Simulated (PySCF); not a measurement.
# How the numerical set-up moves the result for LiPb⁺

Aim: see how much the energy and properties of LiPb⁺ depend on the numerical set-up.

Computed with PySCF 2.14.0. Level: method and basis as typed in the scripts.

3 further runs of the same task are left out: 1 for a known fault of the program, 2 that didn't finish.

### Step 1. The system as given

LiPb⁺: 2 atoms, charge 1, spin multiplicity 1.

Bond lengths: Li1–Pb2 2.502 Å.

### Step 2. The base run

Input file input.py:

```python
from pyscf import gto, scf, mp

mol = gto.M(
    atom='Li 0 0 0; Pb 0 0 2.502',
    basis='x2c-svpall',
    charge=1,
    spin=0,
    verbose=4,
)
mf = scf.UHF(mol)
mf = mf.sfx2c1e()
mf.kernel()
mp.MP2(mf, frozen=34).kernel()
mf.dip_moment()
print('orbital energies (hartree):', [e[max(0, n-3):n+3].round(4) for e, n in zip(mf.mo_energy, mol.nelec)])
```

Launch:

```bash
$ python input.py
```

The log of this run is left out.

It gives: E(SCF) = -20890.165543 Eh, 11 cycles, E(MP2) − E(SCF) = -0.29728 Eh.

The bond length is a typed value, not an optimised one. The dipole of an ion depends on the origin.

### Step 3. Def2-svpd (core potential on, X2C off)

Variant 1 changes basis set: x2c-svpall → def2-svpd; core potential: off → on; spin-free X2C: on → off; frozen orbitals: 34 → 4. The core potential changes with it: totals don't compare.

Input file input.py:

```python
from pyscf import gto, scf, mp

mol = gto.M(
    atom='Li 0 0 0; Pb 0 0 2.502',
    basis='def2-svpd',
    ecp={'Pb': 'def2-svpd'},
    charge=1,
    spin=0,
    verbose=4,
)
mf = scf.UHF(mol)
mf.kernel()
mp.MP2(mf, frozen=4).kernel()
mf.dip_moment()
print('orbital energies (hartree):', [e[max(0, n-3):n+3].round(4) for e, n in zip(mf.mo_energy, mol.nelec)])
```

Launch:

```bash
$ python input.py
```

What it wrote:

```text
PySCF version 2.14.0

[INPUT] verbose = 4
[INPUT] num. atoms = 2
[INPUT] num. electrons = 24
[INPUT] charge = 1
[INPUT] spin (= nelec alpha-beta = 2S) = 0
[INPUT] symmetry False subgroup None
[INPUT] Mole.unit = angstrom
[INPUT] Symbol           X                Y                Z      unit          X                Y                Z       unit  Magmom
[INPUT]  1 Li     0.000000000000   0.000000000000   0.000000000000 AA    0.000000000000   0.000000000000   0.000000000000 Bohr   0.0
[INPUT]  2 Pb     0.000000000000   0.000000000000   2.502000000000 AA    0.000000000000   0.000000000000   4.728094763662 Bohr   0.0

nuclear repulsion = 13.9591110794245
number of shells = 18
number of NR pGTOs = 86
number of NR cGTOs = 44
basis = def2-svpd
ecp = {'Pb': 'def2-svpd'}

******** <class 'pyscf.scf.uhf.UHF'> ********
method = UHF
initial guess = minao
damping factor = 0
level_shift factor = 0
DIIS = <class 'pyscf.scf.diis.CDIIS'>
diis_start_cycle = 1
diis_space = 8
diis_damp = 0
SCF conv_tol = 1e-09
SCF conv_tol_grad = None
SCF max_cycles = 50
direct_scf = True
direct_scf_tol = 1e-13
number electrons alpha = 12  beta = 12
Set gradient conv threshold to 3.16228e-05
init E= -175.039430180484
[... the frontier-level lines of each cycle are left out ...]
cycle= 1 E= -198.777246374546  delta_E= -23.7  |g|= 0.789  |ddm|= 9.16
cycle= 2 E= -199.041518535258  delta_E= -0.264  |g|= 0.236  |ddm|= 2.76
cycle= 3 E= -199.056694338274  delta_E= -0.0152  |g|= 0.0134  |ddm|= 0.428
cycle= 4 E= -199.056875164819  delta_E= -0.000181  |g|= 0.00291  |ddm|= 0.0444
cycle= 5 E= -199.056890384756  delta_E= -1.52e-05  |g|= 0.000566  |ddm|= 0.0119
cycle= 6 E= -199.056891523105  delta_E= -1.14e-06  |g|= 0.00029  |ddm|= 0.00296
cycle= 7 E= -199.056892043966  delta_E= -5.21e-07  |g|= 0.000107  |ddm|= 0.00304
cycle= 8 E= -199.05689212132  delta_E= -7.74e-08  |g|= 2.85e-05  |ddm|= 0.00142
cycle= 9 E= -199.056892126163  delta_E= -4.84e-09  |g|= 6.06e-06  |ddm|= 0.000341
cycle= 10 E= -199.056892126314  delta_E= -1.51e-10  |g|= 1.05e-06  |ddm|= 6.16e-05
Extra cycle  E= -199.056892126318  delta_E= -3.52e-12  |g|= 5.17e-07  |ddm|= 4.77e-06
converged SCF energy = -199.056892126318  <S^2> = 7.2191142e-12  2S+1 = 1

******** <class 'pyscf.mp.ump2.UMP2'> ********
nocc = (np.int64(8), np.int64(8)), nmo = (40, 40)
frozen orbitals 4
E(UMP2) = -199.125725812046  E_corr = -0.0688336857286717
E(SCS-UMP2) = -199.126755137665  E_corr = -0.0698630113470819
E_corr(same-spin) = -0.0146970133007587
E_corr(oppo-spin) = -0.054136672427913

WARN: System has nonzero charge 1; the dipole moment is origin-dependent.
Location of origin: [0. 0. 0.]

Dipole moment(X, Y, Z, Debye):  0.00000, -0.00000,  3.73598
orbital energies (hartree): [array([-1.2637, -0.772 , -0.4233, -0.1836, -0.1836, -0.1301]), array([-1.2637, -0.772 , -0.4233, -0.1836, -0.1836, -0.1301])]
```

It took 0.81 s on 1 thread, shared host.

This run: E(SCF) = -199.056892 Eh, 10 cycles, E(MP2) − E(SCF) = -0.06883 Eh.

### Step 4. Density fitting auto

Variant 2 changes density fitting: none → auto.

Edit input.py of step 2 so:

```diff
@@ -11,2 +11,3 @@
 mf = mf.sfx2c1e()
+mf = mf.density_fit()
 mf.kernel()
```

Launch:

```bash
$ python input.py
```

What it wrote:

```text
[... 4 set-up lines left out, the same as in an earlier log ...]
[INPUT] num. electrons = 84
[... 8 set-up lines left out, the same as in an earlier log ...]
nuclear repulsion = 52.0294140233094
number of shells = 6
number of NR pGTOs = 198
number of NR cGTOs = 71
basis = x2c-svpall
ecp = {}
[... 1 set-up line left out, the same as in an earlier log ...]
******** <class 'pyscf.df.df_jk.DFsfX2C1eUHF'> ********
method = DFsfX2C1eUHF
[... 10 set-up lines left out, the same as in an earlier log ...]
direct_scf = False
number electrons alpha = 42  beta = 42
[... 1 set-up line left out, the same as in an earlier log ...]
******** <class 'pyscf.x2c.sfx2c1e.SpinFreeX2CHelper'> ********
approx = 1e
xuncontract = 1
[... 1 set-up line left out, the same as in an earlier log ...]
******** <class 'pyscf.df.df.DF'> ********
auxbasis = None
ETB for Li: l = 0, exps = 0.041993021624 * 2^n , n = 0..13
ETB for Li: l = 1, exps = 0.08298708059894624 * 2^n , n = 0..8
ETB for Li: l = 2, exps = 0.164 * 2^n , n = 0..4
ETB for Pb: l = 0, exps = 0.145882511246 * 2^n , n = 0..27
ETB for Pb: l = 1, exps = 0.14270138880237468 * 2^n , n = 0..24
ETB for Pb: l = 2, exps = 0.139589634098 * 2^n , n = 0..21
ETB for Pb: l = 3, exps = 0.22103477539586389 * 2^n , n = 0..18
ETB for Pb: l = 4, exps = 0.35 * 2^n , n = 0..14
ETB for Pb: l = 5, exps = 0.8366600265340756 * 2^n , n = 0..10
ETB for Pb: l = 6, exps = 2.0 * 2^n , n = 0..7
[... 1 set-up line left out, the same as in an earlier log ...]
WARN: Even tempered Gaussians are generated as DF auxbasis for  Li Pb
[... 1 set-up line left out, the same as in an earlier log ...]
init E= -20890.0087055133
[... the frontier-level lines of each cycle are left out ...]
cycle= 1 E= -20890.1218558563  delta_E= -0.113  |g|= 0.133  |ddm|= 0.95
cycle= 2 E= -20890.1608480759  delta_E= -0.039  |g|= 0.0656  |ddm|= 0.553
cycle= 3 E= -20890.1649627909  delta_E= -0.00411  |g|= 0.0228  |ddm|= 0.137
cycle= 4 E= -20890.1662876937  delta_E= -0.00132  |g|= 0.00683  |ddm|= 0.0707
cycle= 5 E= -20890.1664725897  delta_E= -0.000185  |g|= 0.00142  |ddm|= 0.0338
cycle= 6 E= -20890.1664806538  delta_E= -8.06e-06  |g|= 0.000433  |ddm|= 0.00979
cycle= 7 E= -20890.1664810271  delta_E= -3.73e-07  |g|= 0.000127  |ddm|= 0.00241
cycle= 8 E= -20890.1664810653  delta_E= -3.82e-08  |g|= 5.53e-05  |ddm|= 0.000772
cycle= 9 E= -20890.16648108  delta_E= -1.46e-08  |g|= 2.55e-05  |ddm|= 0.000495
cycle= 10 E= -20890.1664810844  delta_E= -4.49e-09  |g|= 6.31e-06  |ddm|= 0.00039
cycle= 11 E= -20890.1664810847  delta_E= -2.15e-10  |g|= 1.32e-06  |ddm|= 9.1e-05
Extra cycle  E= -20890.1664810847  delta_E= 3.64e-12  |g|= 5.6e-07  |ddm|= 5.25e-06
converged SCF energy = -20890.1664810847  <S^2> = 7.4678042e-12  2S+1 = 1

******** <class 'pyscf.mp.dfump2.DFUMP2'> ********
nocc = (np.int64(8), np.int64(8)), nmo = (37, 37)
frozen orbitals 34
E(DFUMP2) = -20890.4637718565  E_corr = -0.297290771800668
E(SCS-DFUMP2) = -20890.4348022028  E_corr = -0.268321118180768
E_corr(same-spin) = -0.102032086130808
E_corr(oppo-spin) = -0.19525868566986
Dipole moment(X, Y, Z, Debye): -0.00000,  0.00000,  3.66064
orbital energies (hartree): [array([-1.2674, -0.7736, -0.4249, -0.183 , -0.183 , -0.1299]), array([-1.2674, -0.7736, -0.4249, -0.183 , -0.183 , -0.1299])]
```

Run time: 3.2 s. Hardware: 1 thread, shared host.

Outcome: E(SCF) = -20890.166481 Eh (-0.0255 eV from the base), 11 cycles, E(MP2) − E(SCF) = -0.29729 Eh.

### Step 5. Def2-tzvp (core potential on, X2C off)

Variant 3 changes basis set: x2c-svpall → def2-tzvp; core potential: off → on; spin-free X2C: on → off; frozen orbitals: 34 → 4. The core potential changes with it: totals don't compare.

Input file input.py:

```python
from pyscf import gto, scf, mp

mol = gto.M(
    atom='Li 0 0 0; Pb 0 0 2.502',
    basis='def2-tzvp',
    ecp={'Pb': 'def2-tzvp'},
    charge=1,
    spin=0,
    verbose=4,
)
mf = scf.UHF(mol)
mf.kernel()
mp.MP2(mf, frozen=4).kernel()
mf.dip_moment()
print('orbital energies (hartree):', [e[max(0, n-3):n+3].round(4) for e, n in zip(mf.mo_energy, mol.nelec)])
```

Launch:

```bash
$ python input.py
```

What it wrote:

```text
[... 14 set-up lines left out, the same as in an earlier log ...]
number of shells = 24
number of NR pGTOs = 111
number of NR cGTOs = 64
basis = def2-tzvp
ecp = {'Pb': 'def2-tzvp'}
[... 17 set-up lines left out, the same as in an earlier log ...]
init E= -166.616506573513
[... the frontier-level lines of each cycle are left out ...]
cycle= 1 E= -198.758719297497  delta_E= -32.1  |g|= 1.17  |ddm|= 7.47
cycle= 2 E= -199.021406242782  delta_E= -0.263  |g|= 0.407  |ddm|= 2.18
cycle= 3 E= -199.065004855268  delta_E= -0.0436  |g|= 0.0554  |ddm|= 0.563
cycle= 4 E= -199.066052794574  delta_E= -0.00105  |g|= 0.00502  |ddm|= 0.0912
cycle= 5 E= -199.066072213763  delta_E= -1.94e-05  |g|= 0.0021  |ddm|= 0.0088
cycle= 6 E= -199.066075637718  delta_E= -3.42e-06  |g|= 0.000272  |ddm|= 0.0037
cycle= 7 E= -199.066075885729  delta_E= -2.48e-07  |g|= 7.88e-05  |ddm|= 0.00116
cycle= 8 E= -199.066075911466  delta_E= -2.57e-08  |g|= 1.83e-05  |ddm|= 0.000495
cycle= 9 E= -199.066075912785  delta_E= -1.32e-09  |g|= 8.8e-06  |ddm|= 0.000116
cycle= 10 E= -199.066075913229  delta_E= -4.44e-10  |g|= 3.91e-06  |ddm|= 7.49e-05
Extra cycle  E= -199.06607591328  delta_E= -5.14e-11  |g|= 2.71e-06  |ddm|= 1.61e-05
converged SCF energy = -199.06607591328  <S^2> = 9.8790132e-10  2S+1 = 1

******** <class 'pyscf.mp.ump2.UMP2'> ********
nocc = (np.int64(8), np.int64(8)), nmo = (60, 60)
frozen orbitals 4
E(UMP2) = -199.460701790801  E_corr = -0.39462587752098
E(SCS-UMP2) = -199.428702443086  E_corr = -0.362626529806381
E_corr(same-spin) = -0.127989834483224
E_corr(oppo-spin) = -0.266636043037756

WARN: System has nonzero charge 1; the dipole moment is origin-dependent.
Location of origin: [0. 0. 0.]

Dipole moment(X, Y, Z, Debye):  0.00000, -0.00000,  4.00650
orbital energies (hartree): [array([-1.2662, -0.7723, -0.426 , -0.1835, -0.1835, -0.129 ]), array([-1.2662, -0.7722, -0.426 , -0.1835, -0.1835, -0.129 ])]
```

Wall time 1.3 s (1 thread, shared host).

Result: E(SCF) = -199.066076 Eh, 10 cycles, E(MP2) − E(SCF) = -0.39463 Eh.

### Step 6. All runs together

| run | E(SCF) (hartree) | from base (eV) | cycles | gap (eV) | functions | after the SCF |
| --- | --- | --- | --- | --- | --- | --- |
| base | -20890.165543 | 0 | 11 | 6.58 | 71 | MP2 correlation -8.089 eV, core frozen |
| def2-svpd (core potential on, X2C off) | -199.056892 | not comparable | 10 | 6.52 | 44 | MP2 correlation -1.873 eV, core frozen |
| density fitting auto | -20890.166481 | -0.0255 | 11 | 6.58 | 71 | MP2 correlation -8.090 eV, core frozen |
| def2-tzvp (core potential on, X2C off) | -199.066076 | not comparable | 10 | 6.60 | 64 | MP2 correlation -10.738 eV, core frozen |

Wall time on 1 thread, shared host, start-up included: base 4.3 s; def2-svpd (core potential on, X2C off) 0.81 s; density fitting auto 3.2 s; def2-tzvp (core potential on, X2C off) 1.3 s.

Total energies from different bases, Hamiltonians or methods carry different errors, so properties are taken as differences within one set-up.
